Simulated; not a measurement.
# BeSi: a trial structure relaxed

Where does BeSi go from the start given, CuAu (L1_0) type (P4/mmm, No. 123)?

Computed with an electronic-structure code (DFT PBE, scalar-relativistic, plane waves, PAW, unless a step's input says otherwise).

### 1 The starting structure

It takes space group P4/mmm (No. 123, tetragonal). The conventional cell has a = 2.618 Å, b = 2.618 Å, c = 3.432 Å, α = 90.00°, β = 90.00°, γ = 90.00°. Around Be (site symmetry 4/mmm) lie 8 Si at 2.52 Å and 4 Be at 2.62 Å. Si (site symmetry 4/mmm) is surrounded by 8 Be at 2.52 Å and 4 Si at 2.62 Å.

Structure file:

```cif
data_structure
_symmetry_space_group_name_H-M 'P4/mmm'
_symmetry_Int_Tables_number 123
_cell_length_a 2.6181
_cell_length_b 2.6181
_cell_length_c 3.4316
_cell_angle_alpha 90.000
_cell_angle_beta 90.000
_cell_angle_gamma 90.000
_cell_volume 23.52
loop_
_atom_site_label
_atom_site_type_symbol
_atom_site_symmetry_multiplicity
_atom_site_Wyckoff_symbol
_atom_site_fract_x
_atom_site_fract_y
_atom_site_fract_z
_atom_site_occupancy
Be1 Be 1 d 0.50000 0.50000 0.50000 1
Si1 Si 1 a 0.00000 0.00000 0.00000 1
```

This is candidate A: CuAu (L1_0) type (P4/mmm, No. 123).

### 2 A first look at the start (candidate A)

Contents of input.yaml:

```yaml
crystal:
  lattice:
    - [2.6180766987, 0.0, 0.0]
    - [0.0, 2.6180766987, 0.0]
    - [0.0, 0.0, 3.4315505301]
  atoms:
    - { symbol: Be, position: [0.5, 0.5, 0.5] }
    - { symbol: Si, position: [0.0, 0.0, 0.0] }
basis:
  ecutwfc: 420
kpoints:
  mp_grid: { grid: [6, 6, 6] }
hamiltonian:
  xc: pbe
scf:
  occupations: { method: gaussian, width: 0.1 }
  lower_state_search: "off"
output:
  forces: true
  stress: true
  eigenvalues: true
```

The run is started by

```sh
$ dft run input.yaml --threads 1 --pin off --max-ram 2560MiB --backend cpu --events-out ev --progress --plain --runs-dir out
```

Log, cut to the lines that bear on the results:

```text
Warning: RAYON_NUM_THREADS=1 ignored (pool sized by the plan → 1); use --threads N
[...]
Pseudopotentials: kind: paw
Pseudopotential: Be, paw, valence charge 2, recommended cutoff 420 eV (normal), Be.paw
Pseudopotential: Si, paw, valence charge 4, recommended cutoff 420 eV (normal), Si.paw
Functional definition: PBE
[...]
Crystal: 2 atoms, lattice volume = 23.521 Å³
Basis set: ecut = 420 eV, 455 PW (Γ), exchange–correlation on 36×36×48 points (8 copies of the dense FFT grid, shifted against one another)
Bands: 7, of which v1, the nominal top of the filled ones, is band 3 counted from 1 (2 counted from 0)
Symmetry: 16 space group operations
Space group: P4/mmm (ITA 123), of the structure as read, at distance tolerance 2.9e-5 Å
[...]
SCF converged after 6 iterations
Free energy (F): -727.732071 eV
[...]
E sigma→0 (E₀):  -727.730670 eV
Entropy (-TS):   -0.002801 eV (-1.400 meV/atom)
Fermi energy:    9.514531 eV
[...]
--- Forces (eV/Å), atoms counted from 1 ---
  atom   1  Be     0.00000000    -0.00000000     0.00000000
  atom   2  Si    -0.00000000     0.00000000     0.00000000
[...]
--- Stress (GPa, compression-positive) ---
       -6.990255       0.000000       0.000000
        0.000000      -6.990255       0.000000
        0.000000       0.000000       4.222126
  P = ⅓ Tr σ = -3.2528 GPa (-32.528 kbar)
--- Band table (eV; the first three rows and the last of 40) ---
  k-point 0: bands = ["-4.0646", "6.2394", "9.8387", "13.9955", "13.9955", "15.7369", "20.1482", "23.3707", "23.5743", "23.5743", "25.8852"]
[...]
```

Wall time 0.76 s (1 thread of Intel Xeon Platinum 8488C (Sapphire Rapids), shared host); peak memory 0.3 GiB.

Read-out: pressure -3.3 GPa, largest force 0.00 eV/Å, gap on this mesh none (metal). By this gap the next run takes a mesh of 20×20×16.

### 3 The relaxation (candidate A)

input.yaml: that of step 2 with these lines changed.

```diff
@@ -11,3 +11,3 @@
 kpoints:
-  mp_grid: { grid: [6, 6, 6] }
+  mp_grid: { grid: [20, 20, 16] }
 hamiltonian:
@@ -16,3 +16,2 @@
   occupations: { method: gaussian, width: 0.1 }
-  lower_state_search: "off"
 output:
@@ -21 +20,6 @@
   eigenvalues: true
+relax:
+  adjacent_minimum: "off"
+  f_tol: 0.01
+  max_steps: 80
+  cell: { stress_tol: 0.05 }
```

The run is started by

```sh
$ dft run input.yaml --threads 1 --pin off --max-ram 2560MiB --backend cpu --events-out ev --progress --plain --runs-dir out
```

Log:

```text
Warning: RAYON_NUM_THREADS=1 ignored (pool sized by the plan → 1); use --threads N
Engine: dft, x86_64-unknown-linux-gnu
[... 4 set-up lines as earlier in the session ...]
  parameter kappa = 0.804
  parameter beta = 0.06672455060314922
  exchange = pbe_x(kappa = kappa, mu = beta*pi^2/3)
  correlation = pbe_c(beta = beta)
Crystal: 2 atoms, lattice volume = 23.521 Å³
Basis set: ecut = 420 eV, 455 PW (Γ), exchange–correlation on 36×36×48 points (8 copies of the dense FFT grid, shifted against one another)
Bands: 7, of which v1, the nominal top of the filled ones, is band 3 counted from 1 (2 counted from 0)
[... 2 set-up lines as earlier in the session ...]
k-points: 594 of 6400
Non-local potential: Be, projectors of the file, l = 0: 2, l = 1: 2, l = 2: 1
Non-local potential: Si, projectors of the file, l = 0: 2, l = 1: 2, l = 2: 2
PAW form: soft (Blöchl's): semilocal exchange-correlation on the pseudo side does not see the compensation charge
PAW one-centre angular grid: Be, 110 points (default); XC on 64 Gauss nodes
PAW one-centre angular grid: Si, 110 points (default); XC on 64 Gauss nodes
Initial density: superposition of atomic densities (neutral atoms: chi_scale 0, normalization atom), corrected by the library's trained network
Initial wavefunctions: pseudopotential atomic-orbital guess
Functional: x = pbe(κ = 0.804, μ = 0.2195149727645171), c = pbe(β = 0.06672455060314922)
SCF iter   1: F=—  HF=-727.770126 eV  |F-HF|=—  |Δ(HF+E_count)|=         —  Δρ=3.96e-3  dr2=6.53e-3  ethr=1.77e-3  ⟨swp⟩=5.3  Hψ=80094  notcnv=0  defer=29
automatic band count: the SCF goes on with 11 bands, as 7 were too few: the levels above may hold too much charge
preconditioner: auto → none  [metal: Δε(μ)=0.017 eV  Ē_g=14.919 eV  σ=0.100 eV  W_gap=0.09  n_scr=2 (ndim 8)  ℏωp=18.8 eV  f_vac=0.000  D(μ)=0.67/eV (n_scr^D=2)  sad-step TF]
SCF iter   2: F=—  HF=-727.768562 eV  |F-HF|=—  |Δ(HF+E_count)|=   1.56e-3  Δρ=2.26e-3  dr2=2.07e-3  ethr=1.09e-4  ⟨swp⟩=1.0  Hψ=11286  notcnv=0  defer=48
SCF iter   3: F=—  HF=-727.767930 eV  |F-HF|=—  |Δ(HF+E_count)|=   6.32e-4  Δρ=1.57e-4  dr2=6.05e-6  ethr=3.45e-5  ⟨swp⟩=1.9  Hψ=6056  notcnv=0  defer=48
SCF iter   4: F=—  HF=-727.767949 eV  |F-HF|=—  |Δ(HF+E_count)|=   1.86e-5  Δρ=4.58e-5  dr2=7.07e-7  ethr=1.01e-7  ⟨swp⟩=2.2  Hψ=6659  notcnv=0  defer=48
iter 5 did not close the SCF: its close was put off for the readings that it lacked (scf_convergence_deferred on its scf_iter line)
SCF iter   5: F=-727.767948 eV  HF=-727.767948 eV  |F-HF|=6.70e-8  |Δ(HF+E_count)|=   2.44e-7  Δρ=1.51e-5  dr2=9.25e-8  ethr=1.18e-8  ⟨swp⟩=1.9  Hψ=6368  notcnv=0  defer=48
SCF iter   6: F=-727.767948 eV  HF=-727.767948 eV  |F-HF|=1.53e-11  |Δ(HF+E_count)|=   3.41e-8  Δρ=9.98e-7  dr2=1.10e-10  ethr=1.54e-9  ⟨swp⟩=6.0  Hψ=29301  notcnv=0
SCF 1 converged in 6 iterations: F = -727.767948 eV  dr2 = 1.10e-10
relax step   1: F+E_penalty+E_count = -727.76794839 eV  Δ(F+E_penalty+E_count) = +0.000e0 eV  max|allowed force component| = 1.233e-31 eV/Å  Δτ_max = 0.0000 Å  P = -4.667 GPa  Ω = 23.521 Å³  (6 SCF iters, dr2 threshold 1.00e-7 eV, accepted)
Crystal: 2 atoms, lattice volume = 22.726 Å³
Basis set: ecut = 420 eV, 447 PW (Γ), exchange–correlation on 36×36×48 points (8 copies of the dense FFT grid, shifted against one another)
Bands: 11, of which v1, the nominal top of the filled ones, is band 3 counted from 1 (2 counted from 0)
Initial density: handed on by an earlier stage of this run
Initial wavefunctions: those handed on with the density
iter 1 solved again at ethr=1.74e-5 eV; its pass at ethr=3.10e-3 eV (dr2=1.04e-3 eV) is discarded
SCF iter   1: F=—  HF=-727.788466 eV  |F-HF|=—  |Δ(HF+E_count)|=         —  Δρ=1.94e-3  dr2=1.03e-3  ethr=1.74e-5  ⟨swp⟩=1.6  Hψ=44680  notcnv=0
preconditioner: auto → none  [metal: Δε(μ)=0.006 eV  Ē_g=15.272 eV  σ=0.100 eV  W_gap=0.03  n_scr=2 (ndim 8)  ℏωp=19.1 eV  f_vac=0.000  D(μ)=0.66/eV (n_scr^D=2)]
SCF iter   2: F=—  HF=-727.788083 eV  |F-HF|=—  |Δ(HF+E_count)|=   3.83e-4  Δρ=7.12e-4  dr2=9.61e-5  ethr=1.71e-5  ⟨swp⟩=1.0  Hψ=6555  notcnv=0
SCF iter   3: F=—  HF=-727.788030 eV  |F-HF|=—  |Δ(HF+E_count)|=   5.26e-5  Δρ=2.22e-4  dr2=9.19e-6  ethr=1.60e-6  ⟨swp⟩=1.1  Hψ=6644  notcnv=0
SCF iter   4: F=—  HF=-727.788027 eV  |F-HF|=—  |Δ(HF+E_count)|=   3.15e-6  Δρ=4.36e-5  dr2=2.89e-7  ethr=1.53e-7  ⟨swp⟩=1.6  Hψ=7442  notcnv=0
SCF iter   5: F=-727.788027 eV  HF=-727.788027 eV  |F-HF|=4.14e-10  |Δ(HF+E_count)|=   4.08e-8  Δρ=3.30e-6  dr2=9.42e-10  ethr=3.33e-9  ⟨swp⟩=5.0  Hψ=27757  notcnv=0
SCF 2 converged in 5 iterations: F = -727.788027 eV  dr2 = 9.42e-10
relax step   2: F+E_penalty+E_count = -727.78802678 eV  Δ(F+E_penalty+E_count) = -2.008e-2 eV  max|allowed force component| = 5.423e-31 eV/Å  Δτ_max = 0.0000 Å  P = -1.760 GPa  Ω = 22.726 Å³  energy of the carried Pulay correction = +1.787e-4 eV  (5 SCF iters, dr2 threshold 2.00e-7 eV, accepted)
Crystal: 2 atoms, lattice volume = 22.259 Å³
Basis set: ecut = 420 eV, 439 PW (Γ), exchange–correlation on 36×36×48 points (8 copies of the dense FFT grid, shifted against one another)
iter 1 solved again at ethr=7.23e-6 eV; its pass at ethr=3.10e-3 eV (dr2=4.34e-4 eV) is discarded
SCF iter   1: F=—  HF=-727.790697 eV  |F-HF|=—  |Δ(HF+E_count)|=         —  Δρ=1.17e-3  dr2=4.26e-4  ethr=7.23e-6  ⟨swp⟩=1.9  Hψ=43075  notcnv=0
preconditioner: auto → none  [metal: Δε(μ)=0.012 eV  Ē_g=15.486 eV  σ=0.100 eV  W_gap=0.07  n_scr=2 (ndim 8)  ℏωp=19.3 eV  f_vac=0.000  D(μ)=0.64/eV (n_scr^D=2)]
SCF iter   2: F=—  HF=-727.790525 eV  |F-HF|=—  |Δ(HF+E_count)|=   1.72e-4  Δρ=3.75e-4  dr2=2.85e-5  ethr=7.09e-6  ⟨swp⟩=1.2  Hψ=6733  notcnv=0
SCF iter   3: F=—  HF=-727.790479 eV  |F-HF|=—  |Δ(HF+E_count)|=   4.61e-5  Δρ=1.28e-4  dr2=2.80e-6  ethr=4.75e-7  ⟨swp⟩=1.1  Hψ=6659  notcnv=0
SCF iter   4: F=-727.790477 eV  HF=-727.790477 eV  |F-HF|=3.99e-8  |Δ(HF+E_count)|=   1.75e-6  Δρ=2.24e-5  dr2=7.28e-8  ethr=3.33e-9  ⟨swp⟩=3.0  Hψ=24321  notcnv=0
SCF 3 converged in 4 iterations: F = -727.790477 eV  dr2 = 7.28e-8
relax step   3: F+E_penalty+E_count = -727.79047712 eV  Δ(F+E_penalty+E_count) = -2.450e-3 eV  max|allowed force component| = 1.233e-32 eV/Å  Δτ_max = 0.0000 Å  P = +0.331 GPa  Ω = 22.259 Å³  energy of the carried Pulay correction = +2.894e-4 eV  (4 SCF iters, dr2 threshold 2.00e-7 eV, accepted)
Crystal: 2 atoms, lattice volume = 22.331 Å³
iter 1 solved again at ethr=2.67e-7 eV; its pass at ethr=3.10e-3 eV (dr2=1.60e-5 eV) is discarded
SCF iter   1: F=—  HF=-727.790569 eV  |F-HF|=—  |Δ(HF+E_count)|=         —  Δρ=1.96e-4  dr2=1.59e-5  ethr=2.67e-7  ⟨swp⟩=1.0  Hψ=39414  notcnv=0
preconditioner: auto → none  [metal: Δε(μ)=0.017 eV  Ē_g=15.455 eV  σ=0.100 eV  W_gap=0.10  n_scr=2 (ndim 8)  ℏωp=19.2 eV  f_vac=0.000  D(μ)=0.64/eV (n_scr^D=2)]
SCF iter   2: F=—  HF=-727.790535 eV  |F-HF|=—  |Δ(HF+E_count)|=   3.44e-5  Δρ=4.05e-5  dr2=4.94e-7  ethr=2.64e-7  ⟨swp⟩=1.2  Hψ=6801  notcnv=0
SCF iter   3: F=-727.790534 eV  HF=-727.790535 eV  |F-HF|=6.02e-8  |Δ(HF+E_count)|=   2.92e-7  Δρ=1.47e-5  dr2=4.28e-8  ethr=3.33e-9  ⟨swp⟩=5.0  Hψ=28405  notcnv=0
SCF 4 converged in 3 iterations: F = -727.790534 eV  dr2 = 4.28e-8
relax step   4: F+E_penalty+E_count = -727.79053445 eV  Δ(F+E_penalty+E_count) = -5.733e-5 eV  max|allowed force component| = 1.048e-31 eV/Å  Δτ_max = 0.0000 Å  P = -0.020 GPa  Ω = 22.331 Å³  energy of the carried Pulay correction = +2.714e-4 eV  (3 SCF iters, dr2 threshold 2.00e-7 eV, accepted)
Crystal: 2 atoms, lattice volume = 22.327 Å³
iter 1 solved again at ethr=2.15e-9 eV; its pass at ethr=3.10e-3 eV (dr2=1.29e-7 eV) is discarded
SCF iter   1: F=—  HF=-727.790566 eV  |F-HF|=—  |Δ(HF+E_count)|=         —  Δρ=1.92e-5  dr2=1.33e-7  ethr=2.15e-9  ⟨swp⟩=2.3  Hψ=40967  notcnv=0
preconditioner: auto → none  [metal: Δε(μ)=0.007 eV  Ē_g=15.455 eV  σ=0.100 eV  W_gap=0.04  n_scr=2 (ndim 8)  ℏωp=19.2 eV  f_vac=0.000  D(μ)=0.64/eV (n_scr^D=2)]
SCF iter   2: F=-727.790537 eV  HF=-727.790537 eV  |F-HF|=7.38e-9  |Δ(HF+E_count)|=   2.85e-5  Δρ=7.44e-6  dr2=9.05e-9  ethr=1.85e-10  ⟨swp⟩=3.0  Hψ=20717  notcnv=0
SCF 5 converged in 2 iterations: F = -727.790537 eV  dr2 = 9.05e-9
relax step   5: F+E_penalty+E_count = -727.79053710 eV  Δ(F+E_penalty+E_count) = -2.650e-6 eV  max|allowed force component| = 9.861e-32 eV/Å  Δτ_max = 0.0000 Å  P = -0.000 GPa  Ω = 22.327 Å³  energy of the carried Pulay correction = +2.724e-4 eV  (2 SCF iters, dr2 threshold 1.11e-8 eV, accepted)
Initial wavefunctions: pseudopotential atomic-orbital guess (no wavefunctions were taken with the density)
iter 1 solved again at ethr=1.35e-7 eV; its pass at ethr=3.10e-3 eV (dr2=8.08e-6 eV) is discarded
SCF iter   1: F=—  HF=-727.790375 eV  |F-HF|=—  |Δ(HF+E_count)|=         —  Δρ=3.14e-5  dr2=2.63e-8  ethr=1.35e-7  ⟨swp⟩=2.6  Hψ=57337  notcnv=0
SCF iter   2: F=—  HF=-727.790346 eV  |F-HF|=—  |Δ(HF+E_count)|=   2.85e-5  Δρ=1.59e-5  dr2=6.74e-9  ethr=4.38e-10  ⟨swp⟩=2.0  Hψ=8344  notcnv=0
SCF iter   3: F=—  HF=-727.790346 eV  |F-HF|=—  |Δ(HF+E_count)|=   4.41e-8  Δρ=2.02e-6  dr2=8.22e-10  ethr=1.12e-10  ⟨swp⟩=2.3  Hψ=8305  notcnv=0
SCF iter   4: F=-727.790346 eV  HF=-727.790346 eV  |F-HF|=8.98e-12  |Δ(HF+E_count)|=  2.07e-10  Δρ=3.93e-7  dr2=1.41e-11  ethr=1.00e-12  ⟨swp⟩=4.1  Hψ=21828  notcnv=0
SCF 6 converged in 4 iterations: F = -727.790346 eV  dr2 = 1.41e-11
relax step   6: F+E_penalty+E_count = -727.79034615 eV  Δ(F+E_penalty+E_count) = +1.909e-4 eV  max|allowed force component| = 2.219e-31 eV/Å  Δτ_max = 0.0000 Å  P = -0.019 GPa  Ω = 22.327 Å³  stress off target by 1.88e-2 GPa  SCF on the basis re-selected at this cell (its energy is not comparable with the rows above)  (4 SCF iters)
basis re-selected at this cell: Δ(F+E_penalty+E_count) = +1.909e-4 eV, ΔP = -0.018 GPa vs the last step (what re-selecting the basis moved, of the pressure what is left beyond the Pulay correction that the steps carried, after the strain that the cell walked since its last selection, with what the two solves' SCF thresholds leave and, on support functions, any second-order correction that the steps lacked; it is no measure of the basis error at this ecutwfc). This SCF's stress stands 1.88e-2 GPa from its target on what of the cell is left free (relax.cell.stress_tol is 5.00e-2 GPa) and its largest allowed force component is 2.22e-31 eV/Å (relax.f_tol is 1.00e-2 eV/Å): within both
SCF converged after 4 iterations
Free energy (F): -727.790346 eV
Harris-Foulkes:  -727.790346 eV  (|F-HF|=8.98e-12)
Internal energy: -727.787140 eV  (E = F + TS)
E sigma→0 (E₀):  -727.788743 eV
Entropy (-TS):   -0.003206 eV (-1.603 meV/atom)
Fermi energy:    10.049942 eV
--- Per-component energies (eV) ---
  E_band       = 26.274535
  E_kinetic    = 62.196273
  E_local      = 3.579226  (includes V_loc(G=0)·N_el)
  E_nonlocal   = 29.574410
  E_hartree    = 1.630139
  E_xc         = -75.808150
  E_vxc        = -68.756310  (∫ρ·V_xc dr)
  E_paw        = -571.965490  (= ΣΔE_a)
  E_vpaw       = -3.579351  (= ΣTr[D̂ρ^β])
  E_aug_tail   = 0.000006  (compensation charges beyond the density's cutoff)
  E_ewald      = -176.993553
  E_smearing   = -0.003206  (= −TS)
  E_closure    = -0.000000  (closes the sum)
  Σ components = -727.790346   (vs F -727.790346, Δ=0.00e0)
--- Forces (eV/Å), atoms counted from 1 ---
  atom   1  Be     0.00000000     0.00000000     0.00000000
  atom   2  Si    -0.00000000     0.00000000     0.00000000
  max |Σ_I F_I| component: 4.93e-32 eV/Å
--- Stress (GPa, compression-positive) ---
       -0.018840       0.000000       0.000000
        0.000000      -0.018840       0.000000
        0.000000       0.000000      -0.017829
  P = ⅓ Tr σ = -0.0185 GPa (-0.185 kbar)
--- Band table (eV; the first three rows and the last of 594) ---
  k-point 0: bands = ["-3.8823", "6.4097", "10.0970", "15.1507", "15.1507", "16.5480", "21.7304", "24.7102", "24.8679", "24.8679", "26.9682"]
  k-point 1: bands = ["-3.8443", "5.9922", "10.6032", "15.1943", "15.1943", "16.5818", "21.7276", "24.3183", "24.3183", "24.6951", "27.5481"]
  k-point 2: bands = ["-3.7315", "5.1082", "11.7532", "15.3249", "15.3249", "16.6814", "21.7195", "23.3244", "23.3244", "24.6515", "27.8905"]
  k-point 593: bands = ["7.6542", "7.6542", "9.1587", "9.1587", "9.3593", "9.4128", "10.3782", "15.1053", "27.9309", "29.4905", "29.4905"]
--- Relaxed structure (5 steps of the walk, 5 accepted, 1 SCFs on fresh bases) ---
  F+E_penalty+E_count = -727.79034615 eV   max|allowed force component| = 2.219e-31 eV/Å   (the final SCF, on the basis selected at the relaxed cell)
  cell:  # Å, volume = 22.3273 Å³
    - [2.5529317259381585, 7.0255781942967425e-34, 0.0]
    - [7.0255781942967425e-34, 2.5529317259381585, 0.0]
    - [0.0, 0.0, 3.42576431685086]
  atoms:
    - { symbol: Be, position: [0.5000000000000001, 0.5000000000000001, 0.5000000000000001] }
    - { symbol: Si, position: [-3.2040037985262426e-35, -2.3347561312130693e-36, 0.0] }
```

Wall time 40 s (1 thread of Intel Xeon Platinum 8488C (Sapphire Rapids), shared host); peak memory 0.49 GiB.

Relaxation path:

```
step  energy from step 1 (eV/cell)  largest force component (eV/Å)  pressure (GPa)  volume (Å³)
   1                        0.0000                          0.0000           -4.67        23.52
   2                       -0.0201                          0.0000           -1.76        22.73
   3                       -0.0225                          0.0000            0.33        22.26
   4                       -0.0226                          0.0000           -0.02        22.33
   5                       -0.0226                          0.0000            0.00        22.33
   6                       -0.0224                          0.0000           -0.02        22.33
```

Step 1 is the start. Step 6 repeats the geometry before it on a plane-wave basis chosen anew for that cell, so its energy need not be comparable with the rows above.

|  | before | after | change |
| --- | --- | --- | --- |
| a (Å) | 2.618 | 2.553 | -2.5 % |
| b (Å) | 2.618 | 2.553 | -2.5 % |
| c (Å) | 3.432 | 3.426 | -0.2 % |
| volume (Å³/atom) | 11.76 | 11.16 | -5.1 % |
| shortest distance (Å) | 2.524 | 2.489 | -1.4 % |
| space group (0.01 Å) | P4/mmm | P4/mmm | same |

The run keeps the 16 symmetry operations of the start, so it could not have lowered the symmetry.

[end of part 1 of 3]
